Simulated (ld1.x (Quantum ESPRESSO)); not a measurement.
# A PAW potential for Ga, from input to tests, part 2 of 2

Task: generate the file, and judge it by its errors in other configurations, its logarithmic derivatives, its ghosts and its cutoff.

ld1.x (Quantum ESPRESSO) 7.5; PBE, scalar-relativistic. The steps go on from the part before.

## (3) Transferability test

Contents of Ga.test.in:

```
 &input
   title='Ga', zed=31., rel=1, dft='PBE', iswitch=2,
   config='[Ar] 3d10 4s1.5 4p1.5'
 /
 &test
   file_pseudo='Ga.UPF', nconf=8,
   configts(1)='3s2 3p6 3d10 4s1.5 4p1.5',
   configts(2)='3s2 3p6 3d10 4s2 4p1',
   configts(3)='3s2 3p6 3d10 4s2 4p0',
   configts(4)='3s2 3p6 3d10 4s1 4p0',
   configts(5)='3s2 3p6 3d10 4s2 4p1.3',
   configts(6)='3s2 3p6 3d10 4s1 4p1',
   configts(7)='3s2 3p5 3d10 4s2 4p1',
   configts(8)='3s2 3p6 3d10 4s2 4p0.5'
 /
```

Launch:

```console
$ ld1.x < Ga.test.in > Ga.test.out
```

Ga.test.out, the pseudopotential blocks:

```text
     ---------------------- Testing the pseudopotential ----------------------

     Ga
     scalar relativistic calculation

     atomic number is 31.00   valence charge is 21.00
     dft =SLA  PW   PBX  PBC   lsd =0 sic =0 latt =0  beta=0.20 tr2=1.0E-14
     mesh =1205 r(mesh) = 101.09016 xmin = -7.00 dx = 0.01250

     n l     nl             e AE (Ry)        e PS (Ry)    De AE-PS (Ry)
     1 0     3S   1( 2.00)      -10.96025      -10.96015       -0.00010
     2 1     3P   1( 6.00)       -7.33919       -7.33911       -0.00008
     3 2     3D   1(10.00)       -1.47904       -1.47897       -0.00007
     2 0     4S   1( 1.50)       -0.69971       -0.69970       -0.00002
     3 1     4P   1( 1.50)       -0.21894       -0.21893       -0.00001

     eps = 2.7E-15  iter =  7

     Etot =   -3887.641863 Ry,   -1943.820931 Ha,  -52894.062155 eV
     Etotps =  -617.899680 Ry,    -308.949840 Ha,   -8406.953428 eV

     Ekin =     571.754518 Ry,     285.877259 Ha,    7779.116508 eV
     Encl =   -1488.918062 Ry,    -744.459031 Ha,  -20257.762233 eV
     Ehrt =     450.139961 Ry,     225.069981 Ha,    6124.466174 eV
     Ecxc =    -150.876097 Ry,     -75.438049 Ha,   -2052.773877 eV
     (Ecc =      -0.003728 Ry,      -0.001864 Ha,      -0.050716 eV)

     ---------------------- End of pseudopotential test ----------------------

     ---------------------- Testing the pseudopotential ----------------------

     Ga
     scalar relativistic calculation

     atomic number is 31.00   valence charge is 21.00
     dft =SLA  PW   PBX  PBC   lsd =0 sic =0 latt =0  beta=0.20 tr2=1.0E-14
     mesh =1205 r(mesh) = 101.09016 xmin = -7.00 dx = 0.01250

     n l     nl             e AE (Ry)        e PS (Ry)    De AE-PS (Ry)
     1 0     3S   1( 2.00)      -10.88704      -10.88700       -0.00004
     2 1     3P   1( 6.00)       -7.26602       -7.26593       -0.00009
     3 2     3D   1(10.00)       -1.40782       -1.40778       -0.00004
     2 0     4S   1( 2.00)       -0.65769       -0.65767       -0.00002
     3 1     4P   1( 1.00)       -0.18956       -0.18955       -0.00001

     eps = 3.0E-15  iter = 11

     Etot =   -3887.879138 Ry,   -1943.939569 Ha,  -52897.290452 eV
     Etotps =  -618.136971 Ry,    -309.068486 Ha,   -8410.181939 eV
     dEtot_ae =      -0.237276 Ry
     dEtot_ps =      -0.237291 Ry,   Delta E=       0.000016 Ry

     Ekin =     572.016731 Ry,     286.008365 Ha,    7782.684103 eV
     Encl =   -1490.781383 Ry,    -745.390691 Ha,  -20283.114004 eV
     Ehrt =     451.567790 Ry,     225.783895 Ha,    6143.892780 eV
     Ecxc =    -150.940110 Ry,     -75.470055 Ha,   -2053.644817 eV
     (Ecc =      -0.003728 Ry,      -0.001864 Ha,      -0.050716 eV)

     ---------------------- End of pseudopotential test ----------------------

     ---------------------- Testing the pseudopotential ----------------------

     Ga
     scalar relativistic calculation

     atomic number is 31.00   valence charge is 21.00
     dft =SLA  PW   PBX  PBC   lsd =0 sic =0 latt =0  beta=0.20 tr2=1.0E-14
     mesh =1205 r(mesh) = 101.09016 xmin = -7.00 dx = 0.01250

     n l     nl             e AE (Ry)        e PS (Ry)    De AE-PS (Ry)
     1 0     3S   1( 2.00)      -11.49565      -11.49563       -0.00002
     2 1     3P   1( 6.00)       -7.87490       -7.87479       -0.00011
     3 2     3D   1(10.00)       -2.01549       -2.01542       -0.00007
     2 0     4S   1( 2.00)       -1.20034       -1.20032       -0.00002
     3 1     4P   1( 0.00)       -0.66647       -0.66644       -0.00003

     eps = 3.2E-15  iter =  9

     Etot =   -3887.461073 Ry,   -1943.730537 Ha,  -52891.602393 eV
     Etotps =  -617.718877 Ry,    -308.859438 Ha,   -8404.493476 eV
     dEtot_ae =       0.180789 Ry
     dEtot_ps =       0.180803 Ry,   Delta E=      -0.000014 Ry

     Ekin =     571.610298 Ry,     285.805149 Ha,    7777.154297 eV
     Encl =   -1477.947067 Ry,    -738.973534 Ha,  -20108.494247 eV
     Ehrt =     439.197002 Ry,     219.598501 Ha,    5975.579626 eV
     Ecxc =    -150.579109 Ry,     -75.289555 Ha,   -2048.733152 eV
     (Ecc =      -0.003728 Ry,      -0.001864 Ha,      -0.050716 eV)

     ---------------------- End of pseudopotential test ----------------------

     ---------------------- Testing the pseudopotential ----------------------

     Ga
     scalar relativistic calculation

     atomic number is 31.00   valence charge is 21.00
     dft =SLA  PW   PBX  PBC   lsd =0 sic =0 latt =0  beta=0.20 tr2=1.0E-14
     mesh =1205 r(mesh) = 101.09016 xmin = -7.00 dx = 0.01250

     n l     nl             e AE (Ry)        e PS (Ry)    De AE-PS (Ry)
     1 0     3S   1( 2.00)      -12.38148      -12.38136       -0.00012
     2 1     3P   1( 6.00)       -8.76072       -8.76065       -0.00007
     3 2     3D   1(10.00)       -2.89274       -2.89259       -0.00014
     2 0     4S   1( 1.00)       -1.91606       -1.91604       -0.00002
     3 1     4P   1( 0.00)       -1.30377       -1.30375       -0.00001

     eps = 2.9E-15  iter =  9

     Etot =   -3885.908206 Ry,   -1942.954103 Ha,  -52870.474558 eV
     Etotps =  -616.165869 Ry,    -308.082934 Ha,   -8383.363723 eV
     dEtot_ae =       1.733656 Ry
     dEtot_ps =       1.733811 Ry,   Delta E=      -0.000155 Ry

     Ekin =     569.969207 Ry,     284.984604 Ha,    7754.826120 eV
     Encl =   -1458.216672 Ry,    -729.108336 Ha,  -19840.048547 eV
     Ehrt =     422.099391 Ry,     211.049696 Ha,    5742.954785 eV
     Ecxc =    -150.017795 Ry,     -75.008897 Ha,   -2041.096080 eV
     (Ecc =      -0.003728 Ry,      -0.001864 Ha,      -0.050716 eV)

     ---------------------- End of pseudopotential test ----------------------

     ---------------------- Testing the pseudopotential ----------------------

     Ga
     scalar relativistic calculation

     atomic number is 31.00   valence charge is 21.00
     dft =SLA  PW   PBX  PBC   lsd =0 sic =0 latt =0  beta=0.20 tr2=1.0E-14
     mesh =1205 r(mesh) = 101.09016 xmin = -7.00 dx = 0.01250

     n l     nl             e AE (Ry)        e PS (Ry)    De AE-PS (Ry)
     1 0     3S   1( 2.00)      -10.74610      -10.74606       -0.00004
     2 1     3P   1( 6.00)       -7.12502       -7.12494       -0.00008
     3 2     3D   1(10.00)       -1.26683       -1.26679       -0.00004
     2 0     4S   1( 2.00)       -0.52577       -0.52575       -0.00001
     3 1     4P   1( 1.30)       -0.07511       -0.07510       -0.00001

     eps = 7.0E-15  iter = 14

     Etot =   -3887.918382 Ry,   -1943.959191 Ha,  -52897.824395 eV
     Etotps =  -618.176214 Ry,    -309.088107 Ha,   -8410.715865 eV
     dEtot_ae =      -0.276520 Ry
     dEtot_ps =      -0.276534 Ry,   Delta E=       0.000014 Ry

     Ekin =     572.048461 Ry,     286.024231 Ha,    7783.115812 eV
     Encl =   -1493.728094 Ry,    -746.864047 Ha,  -20323.206054 eV
     Ehrt =     454.525484 Ry,     227.262742 Ha,    6184.134251 eV
     Ecxc =    -151.022065 Ry,     -75.511033 Ha,   -2054.759874 eV
     (Ecc =      -0.003728 Ry,      -0.001864 Ha,      -0.050716 eV)

     ---------------------- End of pseudopotential test ----------------------

     ---------------------- Testing the pseudopotential ----------------------

     Ga
     scalar relativistic calculation

     atomic number is 31.00   valence charge is 21.00
     dft =SLA  PW   PBX  PBC   lsd =0 sic =0 latt =0  beta=0.20 tr2=1.0E-14
     mesh =1205 r(mesh) = 101.09016 xmin = -7.00 dx = 0.01250

     n l     nl             e AE (Ry)        e PS (Ry)    De AE-PS (Ry)
     1 0     3S   1( 2.00)      -11.63431      -11.63414       -0.00017
     2 1     3P   1( 6.00)       -8.01339       -8.01330       -0.00009
     3 2     3D   1(10.00)       -2.14975       -2.14961       -0.00014
     2 0     4S   1( 1.00)       -1.28054       -1.28050       -0.00003
     3 1     4P   1( 1.00)       -0.73071       -0.73069       -0.00002

     eps = 4.9E-15  iter = 10

     Etot =   -3886.919219 Ry,   -1943.459609 Ha,  -52884.230082 eV
     Etotps =  -617.176976 Ry,    -308.588488 Ha,   -8397.120540 eV
     dEtot_ae =       0.722644 Ry
     dEtot_ps =       0.722704 Ry,   Delta E=      -0.000060 Ry

     Ekin =     571.013917 Ry,     285.506958 Ha,    7769.040123 eV
     Encl =   -1474.295078 Ry,    -737.147539 Ha,  -20058.806404 eV
     Ehrt =     436.552134 Ry,     218.276067 Ha,    5939.594361 eV
     Ecxc =    -150.447949 Ry,     -75.223974 Ha,   -2046.948621 eV
     (Ecc =      -0.003728 Ry,      -0.001864 Ha,      -0.050716 eV)

     ---------------------- End of pseudopotential test ----------------------

     ---------------------- Testing the pseudopotential ----------------------

     Ga
     scalar relativistic calculation

     atomic number is 31.00   valence charge is 21.00
     dft =SLA  PW   PBX  PBC   lsd =0 sic =0 latt =0  beta=0.20 tr2=1.0E-14
     mesh =1205 r(mesh) = 101.09016 xmin = -7.00 dx = 0.01250

     n l     nl             e AE (Ry)        e PS (Ry)    De AE-PS (Ry)
     1 0     3S   1( 2.00)      -12.32838      -12.32967        0.00129
     2 1     3P   1( 5.00)       -8.69183       -8.69298        0.00115
     3 2     3D   1(10.00)       -2.76390       -2.76459        0.00069
     2 0     4S   1( 2.00)       -1.42644       -1.42640       -0.00004
     3 1     4P   1( 1.00)       -0.81928       -0.81927       -0.00001

     eps = 2.9E-15  iter = 15

     Etot =   -3879.926213 Ry,   -1939.963106 Ha,  -52789.085391 eV
     Etotps =  -610.180439 Ry,    -305.090219 Ha,   -8301.927801 eV
     dEtot_ae =       7.715650 Ry
     dEtot_ps =       7.719241 Ry,   Delta E=      -0.003591 Ry

     Ekin =     562.218228 Ry,     281.109114 Ha,    7649.368673 eV
     Encl =   -1447.826039 Ry,    -723.913019 Ha,  -19698.676777 eV
     Ehrt =     424.622180 Ry,     212.311090 Ha,    5777.279078 eV
     Ecxc =    -149.194808 Ry,     -74.597404 Ha,   -2029.898775 eV
     (Ecc =      -0.003728 Ry,      -0.001864 Ha,      -0.050716 eV)

     ---------------------- End of pseudopotential test ----------------------

     ---------------------- Testing the pseudopotential ----------------------

     Ga
     scalar relativistic calculation

     atomic number is 31.00   valence charge is 21.00
     dft =SLA  PW   PBX  PBC   lsd =0 sic =0 latt =0  beta=0.20 tr2=1.0E-14
     mesh =1205 r(mesh) = 101.09016 xmin = -7.00 dx = 0.01250

     n l     nl             e AE (Ry)        e PS (Ry)    De AE-PS (Ry)
     1 0     3S   1( 2.00)      -11.16907      -11.16903       -0.00004
     2 1     3P   1( 6.00)       -7.54816       -7.54806       -0.00010
     3 2     3D   1(10.00)       -1.68964       -1.68959       -0.00006
     2 0     4S   1( 2.00)       -0.91338       -0.91336       -0.00002
     3 1     4P   1( 0.50)       -0.41320       -0.41318       -0.00002

     eps = 4.3E-15  iter =  9

     Etot =   -3887.729917 Ry,   -1943.864958 Ha,  -52895.260192 eV
     Etotps =  -617.987741 Ry,    -308.993870 Ha,   -8408.151553 eV
     dEtot_ae =      -0.088054 Ry
     dEtot_ps =      -0.088061 Ry,   Delta E=       0.000006 Ry

     Ekin =     571.877101 Ry,     285.938550 Ha,    7780.784334 eV
     Encl =   -1484.856467 Ry,    -742.428233 Ha,  -20202.501420 eV
     Ehrt =     445.763861 Ry,     222.881931 Ha,    6064.926304 eV
     Ecxc =    -150.772236 Ry,     -75.386118 Ha,   -2051.360772 eV
     (Ecc =      -0.003728 Ry,      -0.001864 Ha,      -0.050716 eV)

     ---------------------- End of pseudopotential test ----------------------
```

The tests as a table, with energies relative to 3s2 3p6 3d10 4s1.5 4p1.5. The frozen-core shift comes from a second all-electron run, not shown, with the core orbitals held at their reference shape; it is that run's ΔE less the relaxed one.

| valence configuration | charge | ΔE all-electron (eV) | error AE − PS (meV) | frozen-core shift (meV) |
| --- | --- | --- | --- | --- |
| 3s2 3p6 3d10 4s2 4p1 | 0 | -3.228 | +0.2 | -0.3 |
| 3s2 3p6 3d10 4s2 4p0 | +1 | 2.460 | -0.2 | +0.2 |
| 3s2 3p6 3d10 4s1 4p0 | +2 | 23.588 | -2.1 | +2.1 |
| 3s2 3p6 3d10 4s2 4p1.3 | -0.3 | -3.762 | +0.2 | -0.3 |
| 3s2 3p6 3d10 4s1 4p1 | +1 | 9.832 | -0.8 | +0.9 |
| 3s2 3p5 3d10 4s2 4p1 | +1 | 104.977 | -49 | +28 |
| 3s2 3p6 3d10 4s2 4p0.5 | +0.5 | -1.198 | +0.1 | -0.1 |

## (4) Logarithmic derivatives

Taken from the files of the generation run. The phase is arctan(r·u′/u) with u = r·R, unwrapped, with energies in Ry. A pole is an energy at which the radial function vanishes at the test radius. The pseudo phase is shifted by a multiple of π to meet the all-electron one at the reference energy. Levels narrower than the energy grid can be missing from the poles. The last column is the largest difference on the grid between −1 and +1 Ry.

```tsv
channel	radius (bohr)	reference (Ry)	poles AE	poles PS	window around the reference with phases within 0.05 rad (Ry)	largest difference near zero (rad)
s	1.40	-0.70	-10.62	-10.62	the whole range	0.000
p	1.40	-0.22	-6.84	-6.84	the whole range	0.000
d	1.40	-1.48	-0.56	-0.56	the whole range	0.001
```

Phases (rad) along the scan:

| E (Ry) | d AE | d PS | p AE | p PS |
| --- | --- | --- | --- | --- |
| -13.00 | 1.371 | 1.372 | 1.340 | 1.339 |
| -12.04 | 1.363 | 1.363 | 1.323 | 1.323 |
| -11.08 | 1.354 | 1.354 | 1.301 | 1.301 |
| -10.12 | 1.343 | 1.343 | 1.266 | 1.265 |
| -9.16 | 1.331 | 1.331 | 1.194 | 1.194 |
| -8.20 | 1.316 | 1.316 | 0.901 | 0.901 |
| -7.24 | 1.296 | 1.296 | -1.376 | -1.376 |
| -6.28 | 1.272 | 1.272 | -1.676 | -1.676 |
| -5.32 | 1.236 | 1.236 | -1.756 | -1.756 |
| -4.36 | 1.181 | 1.181 | -1.805 | -1.805 |
| -3.40 | 1.071 | 1.070 | -1.847 | -1.847 |
| -2.44 | 0.702 | 0.701 | -1.891 | -1.891 |
| -1.48 | -1.033 | -1.033 | -1.943 | -1.943 |
| -0.52 | -1.579 | -1.579 | -2.012 | -2.012 |
| 0.44 | -1.728 | -1.729 | -2.110 | -2.110 |
| 1.40 | -1.819 | -1.819 | -2.262 | -2.262 |
| 2.36 | -1.902 | -1.903 | -2.522 | -2.524 |
| 3.32 | -2.000 | -2.001 | -2.971 | -2.979 |
| 4.28 | -2.141 | -2.141 | -3.549 | -3.563 |

## (5) Cutoff and ghost test in a Bessel basis

This step uses the generator's waves and projectors in a separate script. Basis: spherical Bessel functions vanishing at 20 bohr, q² up to the cutoff; potential fixed at the reference.

All-electron valence levels (Ry): 3s -10.9603, 4s -0.6997, 3p -7.3392, 4p -0.2189, 3d -1.4790. The lowest levels of each channel (Ry) by cutoff; the last column sums, over occupied levels, occupation times the distance from the level at 400 Ry. A positive value at high cutoff is not a bound level.

| cutoff (Ry) | s #1 | s #2 | p #1 | p #2 | d #1 | f #1 | Σ f·Δε (mRy) |
| --- | --- | --- | --- | --- | --- | --- | --- |
| 8 | -7.9763 | -0.4027 | -2.1864 | -0.0453 | 0.0439 | 0.1021 | 52820.8 |
| 18 | -10.3053 | -0.6013 | -5.1148 | -0.1179 | 0.0202 | 0.1021 | 29947.9 |
| 30 | -10.8226 | -0.6647 | -6.6543 | -0.1660 | -0.8605 | 0.1021 | 10702.8 |
| 50 | -10.9549 | -0.6916 | -7.2406 | -0.1953 | -1.4648 | 0.1021 | 792.7 |
| 70 | -10.9597 | -0.6973 | -7.3278 | -0.2072 | -1.4780 | 0.1021 | 101.4 |
| 110 | -10.9602 | -0.6997 | -7.3380 | -0.2182 | -1.4789 | 0.1021 | 10.3 |
| 120 | -10.9602 | -0.6997 | -7.3383 | -0.2187 | -1.4789 | 0.1021 | 7.1 |
| 160 | -10.9603 | -0.6997 | -7.3391 | -0.2189 | -1.4790 | 0.1021 | 1.4 |
| 200 | -10.9603 | -0.6997 | -7.3391 | -0.2189 | -1.4790 | 0.1021 | 0.9 |
| 260 | -10.9603 | -0.6998 | -7.3392 | -0.2190 | -1.4790 | 0.1021 | 0.2 |
| 400 | -10.9603 | -0.6998 | -7.3392 | -0.2190 | -1.4791 | 0.1021 | 0.0 |

The sum stays within 10 mRy from 120 Ry and within 1 mRy from 200 Ry. The sum leaves out empty levels, which can need more. Ghost test: no level below the all-electron spectrum of its channel (s, p, d, f tested).

## (6) Outcome

What follows sums up all 2 parts.

| quantity | value |
| --- | --- |
| cutoffs for 10 and 1 mRy, occupied levels | 120 Ry and 200 Ry |
| bound ghosts | none found |
| largest test error (AE − PS) | -49 meV, for 3s2 3p5 3d10 4s2 4p1 |
| largest phase difference near zero energy, channels read | 0.001 rad |
| lowest eigenvalue of the overlap (Bessel basis) | 0.001 (s) |

**Reading.** The overlap operator is nearly singular (0.001). The worst unpolarised test, 3s2 3p5 3d10 4s2 4p1, is off by 49 meV on 105.0 eV; by total energies transferability rates as fair. That test lies far up in energy; among those under 40 eV, nearer to bonding, the largest error is 2.1 meV. By its cutoff, 120 Ry for the looser tolerance, it is hard. The Bessel-basis test finds no level below the valence levels. Near zero energy the phases of the channels with partial waves agree within 0.001 rad.

The run behind this took 3.1 s of wall time on one thread of Arm Neoverse V1. The machine was shared with other jobs, which can slow a run.
